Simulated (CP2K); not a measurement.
# C2H8PSi− (SMILES CC[SiH-]P): AM1

Aim: the vertical singlet–triplet gap of C2H8PSi− at AM1, from 2 runs. 

The calculation is run with CP2K 2026.2.

2 further runs of the same task are left out: 2 set aside as unsound or not needed.

### Step 1. The system as given

The species is C2H8PSi− (12 atoms), meant as a singlet with charge -1. As SMILES, `CC[SiH-]P`. Geometry: relaxed at GFN2-xTB. This is one conformer, not always the lowest.

Bond lengths: C1–C2 1.519 Å, C2–Si3 1.940 Å, Si3–P4 2.250 Å, C1–H5 1.090 Å, C1–H6 1.098 Å, C1–H7 1.092 Å, C2–H8 1.096 Å, C2–H9 1.096 Å, Si3–H10 1.511 Å, P4–H11 1.378 Å, P4–H12 1.374 Å. Some angles: C1–C2–Si3 114.6°, C2–Si3–P4 103.3°, C1–C2–H8 109.8°, C1–C2–H9 109.0°, Si3–C2–H8 107.3°, Si3–C2–H9 109.8°, C2–C1–H5 110.4°, C2–C1–H6 112.8°, C2–C1–H7 109.5°, C2–Si3–H10 97.8°.

### Step 2. Energy and gradient at AM1

Contents of mol.inp:

```
&GLOBAL
    PROJECT_NAME mol
    RUN_TYPE ENERGY_FORCE
    PRINT_LEVEL MEDIUM
&END
&FORCE_EVAL
    METHOD QUICKSTEP
    &DFT
        CHARGE -1
        &QS
            METHOD AM1
            EPS_DEFAULT 1.0E-10
            &SE
                &COULOMB
                    CUTOFF [angstrom] 50
                    RC_RANGE [angstrom] 0
                &END
                &EXCHANGE
                    CUTOFF [angstrom] 50
                    RC_RANGE [angstrom] 0
                &END
            &END
        &END
        &POISSON
            PERIODIC NONE
            POISSON_SOLVER ANALYTIC
        &END
        &SCF
            SCF_GUESS ATOMIC
            EPS_SCF 1.0E-06
            MAX_SCF 50
            &OT
                MINIMIZER DIIS
                PRECONDITIONER FULL_ALL
            &END
            &OUTER_SCF
                EPS_SCF 1.0E-06
                MAX_SCF 10
            &END
        &END
        &PRINT
            &MOMENTS
                PERIODIC F
                REFERENCE COM
                MAX_MOMENT 1
            &END
            &MO_CUBES
                NLUMO 1
                NHOMO -1
                WRITE_CUBE F
            &END
            &HIRSHFELD OFF
            &END
        &END
    &END
    &SUBSYS
        &CELL
            ABC 13.4 15.6 12.8
            PERIODIC NONE
        &END
        &COORD
            C     -0.080700     1.493230    -0.389160
            C     -0.073100     0.730110     0.923660
            Si     0.620520    -1.077450     0.803600
            P     -0.405980    -1.904650    -1.020210
            H      0.932090     1.580240    -0.783780
            H     -0.495990     2.504540    -0.290180
            H     -0.679710     0.949890    -1.122460
            H      0.537610     1.264860     1.660640
            H     -1.090380     0.710650     1.330380
            H      1.916310    -0.754020     0.097110
            H     -1.473090    -2.416070    -0.314740
            H      0.292420    -3.081330    -0.894850
        &END
        &TOPOLOGY
            &CENTER_COORDINATES
            &END
        &END
    &END
    &PRINT
        &FORCES ON
        &END
    &END
&END
```

On the command line:

```console
$ OMP_NUM_THREADS=1 cp2k.psmp -i mol.inp > mol.out 2>&1
```

Output:

```text
CP2K| version string:                                       CP2K version 2026.2
[...]
 GLOBAL| Method name                                                        CP2K
[...]
 GLOBAL| Run type                                                   ENERGY_FORCE
[...]
                             - Atoms:                                         12
[...]
                             - Spherical basis functions:                     24
[...]
 Number of electrons:                                                         26
[...]
     1 OT DIIS     0.15E+00    0.0     0.28248901       -17.0135198334 -1.70E+01
[...]
     6 OT DIIS     0.15E+00    0.0     0.00000054       -21.2362368696 -2.89E-10
  *** SCF run converged in     6 steps ***
  Core-core repulsion energy [eV]:                           1464.02579198533749
  Core Hamiltonian energy [eV]:                              -883.88512437820486
  Two-electron integral energy [eV]:                        -2316.01612147090873
  Electronic energy [eV]:                                   -2041.89318511365923
  Total energy [eV]:                                         -577.86739312832185
  Atomic reference energy [eV]:                               577.11467489709844
  Heat of formation [kcal/mol]:                               -17.35809615034784
[...]
 SE_DIPOLE| Moment [Debye]          1.29586679      -1.44307873       0.19886950
 SE_DIPOLE| Derivative [a.u.]       0.00000000       0.00000000       0.00000000
 *** WARNING in qs_scf_post_se.F:140 :: Printing of MO cube files not ***
 *** implemented for Semi-Empirical method.                           ***
 ENERGY| Total FORCE_EVAL ( QS ) energy [hartree]            -21.236236869662093
 FORCES| Atomic forces [hartree/bohr]
 FORCES|   Atom     x               y               z               |f|
 FORCES|      1  1.52432514E-03 -1.42980036E-02  2.57775815E-02   2.95167779E-02
 FORCES|      2  5.64010874E-03 -8.16934427E-04 -1.03499634E-02   1.18152423E-02
 FORCES|      3  1.07335302E-02  3.51938373E-02 -7.31249555E-03   3.75138301E-02
 FORCES|      4 -9.38451698E-03 -2.74963869E-02 -7.52241743E-03   3.00117846E-02
 FORCES|      5  1.83784552E-02  1.83179239E-03 -5.74065958E-03   1.93411027E-02
 FORCES|      6 -5.83914773E-03  1.32289766E-02  4.78427515E-03   1.52312428E-02
 FORCES|      7 -1.06882193E-02 -1.15217183E-02 -1.24656066E-02   2.00593961E-02
 FORCES|      8  1.00275012E-02  6.82265002E-03  8.33788041E-03   1.47180020E-02
 FORCES|      9 -1.38528488E-02 -1.67709061E-03  4.05785094E-03   1.45320407E-02
 FORCES|     10 -7.91828895E-03 -7.99487078E-03  8.49664555E-03   1.41000087E-02
 FORCES|     11  3.97807929E-04  4.27207608E-03 -3.75467545E-03   5.70144481E-03
 FORCES|     12  9.81293266E-04  2.45567209E-03 -4.30841548E-03   5.05526516E-03
 FORCES| Sum    -2.49800181E-16 -8.88178420E-16  5.75928194E-16
[...]
```

Run time: 0.68 s. Hardware: 1 thread of Arm Neoverse V1, shared host.

### Step 3. The triplet

Contents of qs.inp:

```
&GLOBAL
    PROJECT qs
    RUN_TYPE ENERGY_FORCE
    PRINT_LEVEL MEDIUM
&END GLOBAL

&FORCE_EVAL
    METHOD QUICKSTEP
    &DFT
        CHARGE -1
        MULTIPLICITY 3
        SPIN_POLARIZED T
        &QS
            METHOD AM1
            EPS_DEFAULT 1.0E-10
            &SE
                &COULOMB
                    CUTOFF [angstrom] 50
                    RC_RANGE [angstrom] 0
                &END COULOMB
                &EXCHANGE
                    CUTOFF [angstrom] 50
                    RC_RANGE [angstrom] 0
                &END EXCHANGE
            &END SE
        &END QS
        &POISSON
            PERIODIC NONE
            POISSON_SOLVER ANALYTIC
        &END POISSON
        &SCF
            SCF_GUESS ATOMIC
            EPS_SCF 1.0E-06
            MAX_SCF 100
            ADDED_MOS 4
            &DIAGONALIZATION
                ALGORITHM STANDARD
            &END DIAGONALIZATION
            &MIXING
                METHOD DIRECT_P_MIXING
                ALPHA 0.4
            &END MIXING
        &END SCF
        &PRINT
            &MOMENTS
                PERIODIC F
                REFERENCE COM
                MAX_MOMENT 1
            &END MOMENTS
            &MO ON
                ENERGIES T
                OCCUPATION_NUMBERS T
                NDIGITS 6
                &EACH
                    QS_SCF 0
                &END EACH
                ADD_LAST NUMERIC
            &END MO
            &HIRSHFELD OFF
            &END HIRSHFELD
        &END PRINT
    &END DFT
    &SUBSYS
        &CELL
            ABC 13.4 15.6 12.8
            PERIODIC NONE
        &END CELL
        &COORD
            C     -0.080700     1.493230    -0.389160
            C     -0.073100     0.730110     0.923660
            Si     0.620520    -1.077450     0.803600
            P     -0.405980    -1.904650    -1.020210
            H      0.932090     1.580240    -0.783780
            H     -0.495990     2.504540    -0.290180
            H     -0.679710     0.949890    -1.122460
            H      0.537610     1.264860     1.660640
            H     -1.090380     0.710650     1.330380
            H      1.916310    -0.754020     0.097110
            H     -1.473090    -2.416070    -0.314740
            H      0.292420    -3.081330    -0.894850
        &END COORD
        &TOPOLOGY
            &CENTER_COORDINATES
            &END CENTER_COORDINATES
        &END TOPOLOGY
    &END SUBSYS
    &PRINT
        &FORCES ON
        &END FORCES
    &END PRINT
&END FORCE_EVAL
```

On the command line:

```console
$ OMP_NUM_THREADS=1 cp2k.psmp -i qs.inp -o qs.out
```

Output:

```text
CP2K| version string:                                       CP2K version 2026.2
[...]
 GLOBAL| Method name                                                        CP2K
[...]
 GLOBAL| Run type                                                   ENERGY_FORCE
[...]
                             - Atoms:                                         12
[...]
                             - Spherical basis functions:                     24
[...]
 Number of electrons:                                                         14
[...]
     1 P_Mix/Diag. 0.40E+00    0.0     0.41690089       -15.2492192433 -1.52E+01
[...]
    22 DIIS/Diag.  0.26E-06    0.0     0.00000037       -21.2150651882 -5.19E-12
  *** SCF run converged in    22 steps ***
  Core-core repulsion energy [eV]:                           1464.02579198533749
  Core Hamiltonian energy [eV]:                              -881.96316935940058
  Two-electron integral energy [eV]:                        -2318.70781000925945
  Electronic energy [eV]:                                   -2041.31707436403030
  Total energy [eV]:                                         -577.29128237869281
  Atomic reference energy [eV]:                               577.11467489709844
  Heat of formation [kcal/mol]:                                -4.07266559945496
[...]
 SE_DIPOLE| Moment [Debye]         -0.04847932      -1.42938930      -3.40632328
 SE_DIPOLE| Derivative [a.u.]       0.00000000       0.00000000       0.00000000
 ENERGY| Total FORCE_EVAL ( QS ) energy [hartree]            -21.215065188226355
 FORCES| Atomic forces [hartree/bohr]
 FORCES|   Atom     x               y               z               |f|
 FORCES|      1  2.07261989E-03 -1.51933275E-02  2.48565025E-02   2.92057986E-02
 FORCES|      2  3.56209609E-03 -9.46272680E-04 -6.33418078E-03   7.32842457E-03
 FORCES|      3  1.59133057E-02  4.47702137E-02 -3.84298433E-03   4.76694227E-02
 FORCES|      4 -1.32956757E-02 -3.25390972E-02 -1.35240965E-02   3.76625680E-02
 FORCES|      5  1.85403618E-02  1.75247450E-03 -5.81540491E-03   1.95098723E-02
 FORCES|      6 -5.70565036E-03  1.31819912E-02  5.58630338E-03   1.54118825E-02
 FORCES|      7 -1.06454630E-02 -1.26264836E-02 -1.24858415E-02   2.07038694E-02
 FORCES|      8  9.82164010E-03  6.96400419E-03  7.93950355E-03   1.44221248E-02
 FORCES|      9 -1.38962761E-02 -1.81868795E-03  3.94419980E-03   1.45592179E-02
 FORCES|     10 -7.80057034E-03 -1.15294344E-02  8.90454205E-03   1.65247579E-02
 FORCES|     11  9.17730981E-04  4.83692931E-03 -4.54968330E-03   6.70356125E-03
 FORCES|     12  5.15880933E-04  3.14769046E-03 -4.67885994E-03   5.66266886E-03
 FORCES| Sum    -1.80411242E-16  9.71445147E-17  6.03683770E-16
[...]
```

Run time: 0.3 s. Hardware: 1 thread of Arm Neoverse V1, shared host.

### Step 4. Outcome

Level: AM1.

| quantity | value |
| --- | --- |
| singlet: total energy | -21.23624 Eh |
| singlet: heat of formation at this unrelaxed shape | -17.4 kcal/mol |
| singlet: largest force on an atom | 1.929 eV/Å |
| triplet: total energy | -21.21507 Eh |
| triplet: HOMO energy (highest over α and β) | -1.25 eV |
| triplet: LUMO energy (lowest over α and β) | 4.71 eV |
| triplet: heat of formation at this unrelaxed shape | -4.1 kcal/mol |
| triplet: largest force on an atom | 2.451 eV/Å |
| vertical energy of the triplet above the singlet | 0.576 eV |

**Reading.** At this shape the triplet lies 0.58 eV (55.6 kJ/mol) above the singlet. The largest force (singlet) is 1.93 eV/Å: the shape isn't a stationary point for this species at this level.
